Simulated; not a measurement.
# Cs2: the potential curve near its minimum, part 2 of 2

Wanted for Cs2: the potential curve near its minimum.

Gaussian bases.

## 23. Bond length 4.3829 Å, r2SCAN-D4/def2-QZVPP

Contents of input.yaml:

```yaml
crystal:
  periodic: [false, false, false]
  atoms:
    - { symbol: Cs, position_ang: [0.0, 0.0, 0.0] }
    - { symbol: Cs, position_ang: [0.0, 0.0, 4.3829] }
basis:
  gaussian: { orbitals: def2-QZVPP.json }
hamiltonian:
  xc: r2scan
  dispersion: d4
```

The run is started by

```bash
> dft run input.yaml --threads 2 --pin off --max-ram 5120MiB --backend cpu --events-out ev --progress --plain --runs-dir out
```

The log of the run (excerpt; [...] marks lines left out):

```text
Warning: RAYON_NUM_THREADS=2 ignored (pool sized by the plan → 2); use --threads N
[...]
Functional definition: r2SCAN
[...]
690 factors; their error is unknown
[...]
mean field -1096.78196612 eV, -40.3059938294 hartree, gradient 7.7e-6 eV, S^2 0.000000; 0 other end points of the search recorded, 0 dependent functions left out
reference -1096.78197941 eV, -40.3059943177 hartree; 9, 9 occupied and 115, 115 virtual orbitals, 690 factors
Total energy: -1096.78327480 eV, -40.3060419225 hartree
```

Run time: 2.3 s. Hardware: 2 threads of Intel Xeon 6975P-C (Granite Rapids), shared host; peak memory 0.21 GiB.

## 24. Bond length 4.5497 Å, r2SCAN-D4/def2-QZVPP

input.yaml: that of step 23 with these lines changed.

```diff
@@ -4,3 +4,3 @@
     - { symbol: Cs, position_ang: [0.0, 0.0, 0.0] }
-    - { symbol: Cs, position_ang: [0.0, 0.0, 4.3829] }
+    - { symbol: Cs, position_ang: [0.0, 0.0, 4.5497] }
 basis:
```

The run is started by

```bash
> dft run input.yaml --threads 2 --pin off --max-ram 5120MiB --backend cpu --events-out ev --progress --plain --runs-dir out
```

The log of the run (excerpt; [...] marks lines left out):

```text
Warning: RAYON_NUM_THREADS=2 ignored (pool sized by the plan → 2); use --threads N
[...]
Functional definition: r2SCAN
[...]
690 factors; their error is unknown
[...]
mean field -1096.81061824 eV, -40.3070467755 hartree, gradient 9.5e-6 eV, S^2 0.000000; 0 other end points of the search recorded, 0 dependent functions left out
reference -1096.81063151 eV, -40.3070472630 hartree; 9, 9 occupied and 115, 115 virtual orbitals, 690 factors
Total energy: -1096.81192756 eV, -40.3070948920 hartree
```

It took 1.8 s on 2 threads of Intel Xeon 6975P-C (Granite Rapids), shared host; peak memory 0.2 GiB.

## 25. Bond length 4.6688 Å, r2SCAN-D4/def2-QZVPP

input.yaml: that of step 24 with these lines changed.

```diff
@@ -4,3 +4,3 @@
     - { symbol: Cs, position_ang: [0.0, 0.0, 0.0] }
-    - { symbol: Cs, position_ang: [0.0, 0.0, 4.5497] }
+    - { symbol: Cs, position_ang: [0.0, 0.0, 4.6688] }
 basis:
```

The run is started by

```bash
> dft run input.yaml --threads 2 --pin off --max-ram 5120MiB --backend cpu --events-out ev --progress --plain --runs-dir out
```

The log of the run (excerpt; [...] marks lines left out):

```text
Warning: RAYON_NUM_THREADS=2 ignored (pool sized by the plan → 2); use --threads N
[...]
Functional definition: r2SCAN
[...]
690 factors; their error is unknown
[...]
mean field -1096.82254381 eV, -40.3074850321 hartree, gradient 1.0e-5 eV, S^2 0.000000; 0 other end points of the search recorded, 0 dependent functions left out
reference -1096.82255707 eV, -40.3074855194 hartree; 9, 9 occupied and 115, 115 virtual orbitals, 690 factors
Total energy: -1096.82385680 eV, -40.3075332835 hartree
```

It took 2 s on 2 threads of Intel Xeon 6975P-C (Granite Rapids), shared host; peak memory 0.21 GiB.

## 26. Bond length 4.764 Å, r2SCAN-D4/def2-QZVPP

input.yaml: that of step 25 with these lines changed.

```diff
@@ -4,3 +4,3 @@
     - { symbol: Cs, position_ang: [0.0, 0.0, 0.0] }
-    - { symbol: Cs, position_ang: [0.0, 0.0, 4.6688] }
+    - { symbol: Cs, position_ang: [0.0, 0.0, 4.764] }
 basis:
```

The run is started by

```bash
> dft run input.yaml --threads 2 --pin off --max-ram 5120MiB --backend cpu --events-out ev --progress --plain --runs-dir out
```

The log of the run (excerpt; [...] marks lines left out):

```text
Warning: RAYON_NUM_THREADS=2 ignored (pool sized by the plan → 2); use --threads N
[...]
Functional definition: r2SCAN
[...]
690 factors; their error is unknown
[...]
mean field -1096.82732250 eV, -40.3076606457 hartree, gradient 9.8e-6 eV, S^2 0.000000; 0 other end points of the search recorded, 0 dependent functions left out
reference -1096.82733576 eV, -40.3076611329 hartree; 9, 9 occupied and 115, 115 virtual orbitals, 690 factors
Total energy: -1096.82864228 eV, -40.3077091467 hartree
```

Wall time 2 s (2 threads of Intel Xeon 6975P-C (Granite Rapids), shared host); peak memory 0.21 GiB.

## 27. Bond length 4.8831 Å, r2SCAN-D4/def2-QZVPP

input.yaml: that of step 26 with these lines changed.

```diff
@@ -4,3 +4,3 @@
     - { symbol: Cs, position_ang: [0.0, 0.0, 0.0] }
-    - { symbol: Cs, position_ang: [0.0, 0.0, 4.764] }
+    - { symbol: Cs, position_ang: [0.0, 0.0, 4.8831] }
 basis:
```

The run is started by

```bash
> dft run input.yaml --threads 2 --pin off --max-ram 5120MiB --backend cpu --events-out ev --progress --plain --runs-dir out
```

The log of the run (excerpt; [...] marks lines left out):

```text
Warning: RAYON_NUM_THREADS=2 ignored (pool sized by the plan → 2); use --threads N
[...]
Functional definition: r2SCAN
[...]
690 factors; their error is unknown
[...]
mean field -1096.82789033 eV, -40.3076815129 hartree, gradient 1.1e-5 eV, S^2 0.000000; 0 other end points of the search recorded, 0 dependent functions left out
reference -1096.82790358 eV, -40.3076820000 hartree; 9, 9 occupied and 115, 115 virtual orbitals, 690 factors
Total energy: -1096.82922794 eV, -40.3077306694 hartree
```

Run time: 1.9 s. Hardware: 2 threads of Intel Xeon 6975P-C (Granite Rapids), shared host; peak memory 0.2 GiB.

## 28. Bond length 5.0261 Å, r2SCAN-D4/def2-QZVPP

input.yaml: that of step 27 with these lines changed.

```diff
@@ -4,3 +4,3 @@
     - { symbol: Cs, position_ang: [0.0, 0.0, 0.0] }
-    - { symbol: Cs, position_ang: [0.0, 0.0, 4.8831] }
+    - { symbol: Cs, position_ang: [0.0, 0.0, 5.0261] }
 basis:
```

The run is started by

```bash
> dft run input.yaml --threads 2 --pin off --max-ram 5120MiB --backend cpu --events-out ev --progress --plain --runs-dir out
```

The log of the run (excerpt; [...] marks lines left out):

```text
Warning: RAYON_NUM_THREADS=2 ignored (pool sized by the plan → 2); use --threads N
[...]
Functional definition: r2SCAN
[...]
690 factors; their error is unknown
[...]
mean field -1096.82162012 eV, -40.3074510869 hartree, gradient 1.2e-5 eV, S^2 0.000000; 0 other end points of the search recorded, 0 dependent functions left out
reference -1096.82163337 eV, -40.3074515741 hartree; 9, 9 occupied and 115, 115 virtual orbitals, 690 factors
Total energy: -1096.82300931 eV, -40.3075021388 hartree
```

Wall time 1.8 s (2 threads of Intel Xeon 6975P-C (Granite Rapids), shared host); peak memory 0.21 GiB.

## 29. Bond length 5.1928 Å, r2SCAN-D4/def2-QZVPP

input.yaml: that of step 28 with these lines changed.

```diff
@@ -4,3 +4,3 @@
     - { symbol: Cs, position_ang: [0.0, 0.0, 0.0] }
-    - { symbol: Cs, position_ang: [0.0, 0.0, 5.0261] }
+    - { symbol: Cs, position_ang: [0.0, 0.0, 5.1928] }
 basis:
```

The run is started by

```bash
> dft run input.yaml --threads 2 --pin off --max-ram 5120MiB --backend cpu --events-out ev --progress --plain --runs-dir out
```

The log of the run (excerpt; [...] marks lines left out):

```text
Warning: RAYON_NUM_THREADS=2 ignored (pool sized by the plan → 2); use --threads N
[...]
Functional definition: r2SCAN
[...]
690 factors; their error is unknown
[...]
mean field -1096.80641113 eV, -40.3068921670 hartree, gradient 1.3e-5 eV, S^2 0.000000; 0 other end points of the search recorded, 0 dependent functions left out
reference -1096.80642440 eV, -40.3068926545 hartree; 9, 9 occupied and 115, 115 virtual orbitals, 690 factors
Total energy: -1096.80798095 eV, -40.3069498567 hartree
```

Wall time 1.8 s (2 threads of Intel Xeon 6975P-C (Granite Rapids), shared host); peak memory 0.2 GiB.

## 30. Bond length 5.431 Å, r2SCAN-D4/def2-QZVPP

input.yaml: that of step 29 with these lines changed.

```diff
@@ -4,3 +4,3 @@
     - { symbol: Cs, position_ang: [0.0, 0.0, 0.0] }
-    - { symbol: Cs, position_ang: [0.0, 0.0, 5.1928] }
+    - { symbol: Cs, position_ang: [0.0, 0.0, 5.431] }
 basis:
```

The run is started by

```bash
> dft run input.yaml --threads 2 --pin off --max-ram 5120MiB --backend cpu --events-out ev --progress --plain --runs-dir out
```

The log of the run (excerpt; [...] marks lines left out):

```text
Warning: RAYON_NUM_THREADS=2 ignored (pool sized by the plan → 2); use --threads N
[...]
Functional definition: r2SCAN
[...]
690 factors; their error is unknown
[...]
mean field -1096.77356087 eV, -40.3056849423 hartree, gradient 6.4e-5 eV, S^2 0.000000; 3 other end points of the search recorded, 0 dependent functions left out
reference -1096.77357417 eV, -40.3056854309 hartree; 9, 9 occupied and 115, 115 virtual orbitals, 690 factors
Total energy: -1096.77658735 eV, -40.3057961633 hartree
```

Wall time 6.2 s (2 threads of Intel Xeon 6975P-C (Granite Rapids), shared host); peak memory 0.27 GiB.

## 31. Bond length 4.1923 Å, B3LYP-D4/def2-QZVPP

Contents of input.yaml:

```yaml
crystal:
  periodic: [false, false, false]
  atoms:
    - { symbol: Cs, position_ang: [0.0, 0.0, 0.0] }
    - { symbol: Cs, position_ang: [0.0, 0.0, 4.1923] }
basis:
  gaussian: { orbitals: def2-QZVPP.json }
hamiltonian:
  xc: { name: B3LYP }
  dispersion: d4
```

The run is started by

```bash
> dft run input.yaml --threads 2 --pin off --max-ram 5120MiB --backend cpu --events-out ev --progress --plain --runs-dir out
```

The log of the run (excerpt; [...] marks lines left out):

```text
Warning: RAYON_NUM_THREADS=2 ignored (pool sized by the plan → 2); use --threads N
[...]
Functional definition: B3LYP
[...]
690 factors; their error is unknown
[...]
mean field -1096.93382046 eV, -40.3115743734 hartree, gradient 1.3e-5 eV, S^2 0.000000; 0 other end points of the search recorded, 0 dependent functions left out
reference -1096.93400637 eV, -40.3115812054 hartree; 9, 9 occupied and 115, 115 virtual orbitals, 690 factors
Total energy: -1096.95004570 eV, -40.3121706401 hartree
```

Run time: 1.7 s. Hardware: 2 threads of Intel Xeon 6975P-C (Granite Rapids), shared host; peak memory 0.2 GiB.

## 32. Bond length 4.3829 Å, B3LYP-D4/def2-QZVPP

input.yaml: that of step 31 with these lines changed.

```diff
@@ -4,3 +4,3 @@
     - { symbol: Cs, position_ang: [0.0, 0.0, 0.0] }
-    - { symbol: Cs, position_ang: [0.0, 0.0, 4.1923] }
+    - { symbol: Cs, position_ang: [0.0, 0.0, 4.3829] }
 basis:
```

The run is started by

```bash
> dft run input.yaml --threads 2 --pin off --max-ram 5120MiB --backend cpu --events-out ev --progress --plain --runs-dir out
```

The log of the run (excerpt; [...] marks lines left out):

```text
Warning: RAYON_NUM_THREADS=2 ignored (pool sized by the plan → 2); use --threads N
[...]
Functional definition: B3LYP
[...]
690 factors; their error is unknown
[...]
mean field -1096.97825740 eV, -40.3132074009 hartree, gradient 1.5e-5 eV, S^2 0.000000; 0 other end points of the search recorded, 0 dependent functions left out
reference -1096.97844470 eV, -40.3132142842 hartree; 9, 9 occupied and 115, 115 virtual orbitals, 690 factors
Total energy: -1096.99430717 eV, -40.3137972191 hartree
```

Run time: 1.5 s. Hardware: 2 threads of Intel Xeon 6975P-C (Granite Rapids), shared host; peak memory 0.21 GiB.

## 33. Bond length 4.5497 Å, B3LYP-D4/def2-QZVPP

input.yaml: that of step 32 with these lines changed.

```diff
@@ -4,3 +4,3 @@
     - { symbol: Cs, position_ang: [0.0, 0.0, 0.0] }
-    - { symbol: Cs, position_ang: [0.0, 0.0, 4.3829] }
+    - { symbol: Cs, position_ang: [0.0, 0.0, 4.5497] }
 basis:
```

The run is started by

```bash
> dft run input.yaml --threads 2 --pin off --max-ram 5120MiB --backend cpu --events-out ev --progress --plain --runs-dir out
```

The log of the run (excerpt; [...] marks lines left out):

```text
Warning: RAYON_NUM_THREADS=2 ignored (pool sized by the plan → 2); use --threads N
[...]
Functional definition: B3LYP
[...]
690 factors; their error is unknown
[...]
mean field -1096.99880818 eV, -40.3139626279 hartree, gradient 2.5e-5 eV, S^2 0.000000; 0 other end points of the search recorded, 0 dependent functions left out
reference -1096.99899650 eV, -40.3139695486 hartree; 9, 9 occupied and 115, 115 virtual orbitals, 690 factors
Total energy: -1097.01469390 eV, -40.3145464176 hartree
```

Run time: 1.4 s. Hardware: 2 threads of Intel Xeon 6975P-C (Granite Rapids), shared host; peak memory 0.21 GiB.

## 34. Bond length 4.6688 Å, B3LYP-D4/def2-QZVPP

input.yaml: that of step 33 with these lines changed.

```diff
@@ -4,3 +4,3 @@
     - { symbol: Cs, position_ang: [0.0, 0.0, 0.0] }
-    - { symbol: Cs, position_ang: [0.0, 0.0, 4.5497] }
+    - { symbol: Cs, position_ang: [0.0, 0.0, 4.6688] }
 basis:
```

The run is started by

```bash
> dft run input.yaml --threads 2 --pin off --max-ram 5120MiB --backend cpu --events-out ev --progress --plain --runs-dir out
```

The log of the run (excerpt; [...] marks lines left out):

```text
Warning: RAYON_NUM_THREADS=2 ignored (pool sized by the plan → 2); use --threads N
[...]
Functional definition: B3LYP
[...]
690 factors; their error is unknown
[...]
mean field -1097.00480602 eV, -40.3141830447 hartree, gradient 1.5e-5 eV, S^2 0.000000; 0 other end points of the search recorded, 0 dependent functions left out
reference -1097.00499497 eV, -40.3141899884 hartree; 9, 9 occupied and 115, 115 virtual orbitals, 690 factors
Total energy: -1097.02058727 eV, -40.3147629950 hartree
```

It took 1.4 s on 2 threads of Intel Xeon 6975P-C (Granite Rapids), shared host; peak memory 0.21 GiB.

## 35. Bond length 4.764 Å, B3LYP-D4/def2-QZVPP

input.yaml: that of step 34 with these lines changed.

```diff
@@ -4,3 +4,3 @@
     - { symbol: Cs, position_ang: [0.0, 0.0, 0.0] }
-    - { symbol: Cs, position_ang: [0.0, 0.0, 4.6688] }
+    - { symbol: Cs, position_ang: [0.0, 0.0, 4.764] }
 basis:
```

The run is started by

```bash
> dft run input.yaml --threads 2 --pin off --max-ram 5120MiB --backend cpu --events-out ev --progress --plain --runs-dir out
```

The log of the run (excerpt; [...] marks lines left out):

```text
Warning: RAYON_NUM_THREADS=2 ignored (pool sized by the plan → 2); use --threads N
[...]
Functional definition: B3LYP
[...]
690 factors; their error is unknown
[...]
mean field -1097.00518297 eV, -40.3141968975 hartree, gradient 1.6e-5 eV, S^2 0.000000; 0 other end points of the search recorded, 0 dependent functions left out
reference -1097.00537238 eV, -40.3142038579 hartree; 9, 9 occupied and 115, 115 virtual orbitals, 690 factors
Total energy: -1097.02090879 eV, -40.3147748104 hartree
```

Run time: 1.2 s. Hardware: 2 threads of Intel Xeon 6975P-C (Granite Rapids), shared host; peak memory 0.21 GiB.

## 36. Bond length 4.8831 Å, B3LYP-D4/def2-QZVPP

input.yaml: that of step 35 with these lines changed.

```diff
@@ -4,3 +4,3 @@
     - { symbol: Cs, position_ang: [0.0, 0.0, 0.0] }
-    - { symbol: Cs, position_ang: [0.0, 0.0, 4.764] }
+    - { symbol: Cs, position_ang: [0.0, 0.0, 4.8831] }
 basis:
```

The run is started by

```bash
> dft run input.yaml --threads 2 --pin off --max-ram 5120MiB --backend cpu --events-out ev --progress --plain --runs-dir out
```

The log of the run (excerpt; [...] marks lines left out):

```text
Warning: RAYON_NUM_THREADS=2 ignored (pool sized by the plan → 2); use --threads N
[...]
Functional definition: B3LYP
[...]
690 factors; their error is unknown
[...]
mean field -1097.00090450 eV, -40.3140396664 hartree, gradient 1.7e-5 eV, S^2 0.000000; 0 other end points of the search recorded, 0 dependent functions left out
reference -1097.00109443 eV, -40.3140466461 hartree; 9, 9 occupied and 115, 115 virtual orbitals, 690 factors
Total energy: -1097.01664510 eV, -40.3146181227 hartree
```

It took 1.2 s on 2 threads of Intel Xeon 6975P-C (Granite Rapids), shared host; peak memory 0.2 GiB.

## 37. Bond length 5.0261 Å, B3LYP-D4/def2-QZVPP

input.yaml: that of step 36 with these lines changed.

```diff
@@ -4,3 +4,3 @@
     - { symbol: Cs, position_ang: [0.0, 0.0, 0.0] }
-    - { symbol: Cs, position_ang: [0.0, 0.0, 4.8831] }
+    - { symbol: Cs, position_ang: [0.0, 0.0, 5.0261] }
 basis:
```

The run is started by

```bash
> dft run input.yaml --threads 2 --pin off --max-ram 5120MiB --backend cpu --events-out ev --progress --plain --runs-dir out
```

The log of the run (excerpt; [...] marks lines left out):

```text
Warning: RAYON_NUM_THREADS=2 ignored (pool sized by the plan → 2); use --threads N
[...]
Functional definition: B3LYP
[...]
690 factors; their error is unknown
[...]
mean field -1096.98989598 eV, -40.3136351107 hartree, gradient 1.8e-5 eV, S^2 0.000000; 0 other end points of the search recorded, 0 dependent functions left out
reference -1096.99008648 eV, -40.3136421117 hartree; 9, 9 occupied and 115, 115 virtual orbitals, 690 factors
Total energy: -1097.00595711 eV, -40.3142253464 hartree
```

Run time: 1.3 s. Hardware: 2 threads of Intel Xeon 6975P-C (Granite Rapids), shared host; peak memory 0.21 GiB.

## 38. Bond length 5.1928 Å, B3LYP-D4/def2-QZVPP

input.yaml: that of step 37 with these lines changed.

```diff
@@ -4,3 +4,3 @@
     - { symbol: Cs, position_ang: [0.0, 0.0, 0.0] }
-    - { symbol: Cs, position_ang: [0.0, 0.0, 5.0261] }
+    - { symbol: Cs, position_ang: [0.0, 0.0, 5.1928] }
 basis:
```

The run is started by

```bash
> dft run input.yaml --threads 2 --pin off --max-ram 5120MiB --backend cpu --events-out ev --progress --plain --runs-dir out
```

The log of the run (excerpt; [...] marks lines left out):

```text
Warning: RAYON_NUM_THREADS=2 ignored (pool sized by the plan → 2); use --threads N
[...]
Functional definition: B3LYP
[...]
690 factors; their error is unknown
[...]
mean field -1096.97059183 eV, -40.3129256965 hartree, gradient 1.9e-5 eV, S^2 0.000000; 0 other end points of the search recorded, 0 dependent functions left out
reference -1096.97078297 eV, -40.3129327205 hartree; 9, 9 occupied and 115, 115 virtual orbitals, 690 factors
Total energy: -1096.98829569 eV, -40.3135763013 hartree
```

It took 1.3 s on 2 threads of Intel Xeon 6975P-C (Granite Rapids), shared host; peak memory 0.21 GiB.

## 39. Bond length 5.431 Å, B3LYP-D4/def2-QZVPP

input.yaml: that of step 38 with these lines changed.

```diff
@@ -4,3 +4,3 @@
     - { symbol: Cs, position_ang: [0.0, 0.0, 0.0] }
-    - { symbol: Cs, position_ang: [0.0, 0.0, 5.1928] }
+    - { symbol: Cs, position_ang: [0.0, 0.0, 5.431] }
 basis:
```

The run is started by

```bash
> dft run input.yaml --threads 2 --pin off --max-ram 5120MiB --backend cpu --events-out ev --progress --plain --runs-dir out
```

The log of the run (excerpt; [...] marks lines left out):

```text
Warning: RAYON_NUM_THREADS=2 ignored (pool sized by the plan → 2); use --threads N
[...]
Functional definition: B3LYP
[...]
690 factors; their error is unknown
[...]
mean field -1096.93418261 eV, -40.3115876824 hartree, gradient 5.0e-5 eV, S^2 0.000000; 3 other end points of the search recorded, 0 dependent functions left out
reference -1096.93437460 eV, -40.3115947377 hartree; 9, 9 occupied and 115, 115 virtual orbitals, 690 factors
Total energy: -1096.96681234 eV, -40.3127868028 hartree
```

It took 4 s on 2 threads of Intel Xeon 6975P-C (Granite Rapids), shared host; peak memory 0.24 GiB.

## 40. The levels compared

```tsv
level	Cs1–Cs2 (Å)	rotational constants (MHz)	dipole (D)	CPU time
PBE0-D4/def2-TZVPP	4.7640	335.08	0.00	5.1 s
```

Constants are for the commonest isotopes at the equilibrium geometry; times are CPU times of the relaxations.

## 41. All points

Energy above each level's lowest point, in eV:

```tsv
bond length (Å)	PBE0-D4/def2-QZVPP	PBE-D4/def2-QZVPP	r2SCAN-D4/def2-QZVPP	B3LYP-D4/def2-QZVPP
4.1923	0.0807	0.0714	0.0975	0.0709
4.3829	0.0321	0.0269	0.0460	0.0266
4.5497	0.0087	0.0063	0.0173	0.0062
4.6688	0.0012	0.0003	0.0054	0.0003
4.764	0.0000	0.0000	0.0006	0.0000
4.8831	0.0037	0.0043	0.0000	0.0043
5.0261	0.0145	0.0153	0.0062	0.0150
5.1928	0.0338	0.0338	0.0212	0.0326
5.431	0.0646	0.0615	0.0526	0.0541
```

From a polynomial through each level's points:

```tsv
level	re (Å)	ωe (cm⁻¹)	CPU time of the points
PBE0-D4/def2-QZVPP	4.7456	41	19 s
PBE-D4/def2-QZVPP	4.7246	40	31 s
r2SCAN-D4/def2-QZVPP	4.8355	40	41 s
B3LYP-D4/def2-QZVPP	4.7247	40	28 s
```

## 42. What came out

The summary covers parts 1 to 2.

| quantity | value |
| --- | --- |
| Cs1–Cs2 at PBE0-D4/def2-TZVPP | 4.764 Å |
| re, B3LYP-D4/def2-QZVPP | 4.7247 Å |
| ωe, B3LYP-D4/def2-QZVPP | 40 cm⁻¹ |

In words: The minimum moves by 0.111 Å and the harmonic frequency by 1 cm⁻¹ across the levels. Heavy atoms carry effective core potentials in def2 sets, and spin-orbit coupling is left out.
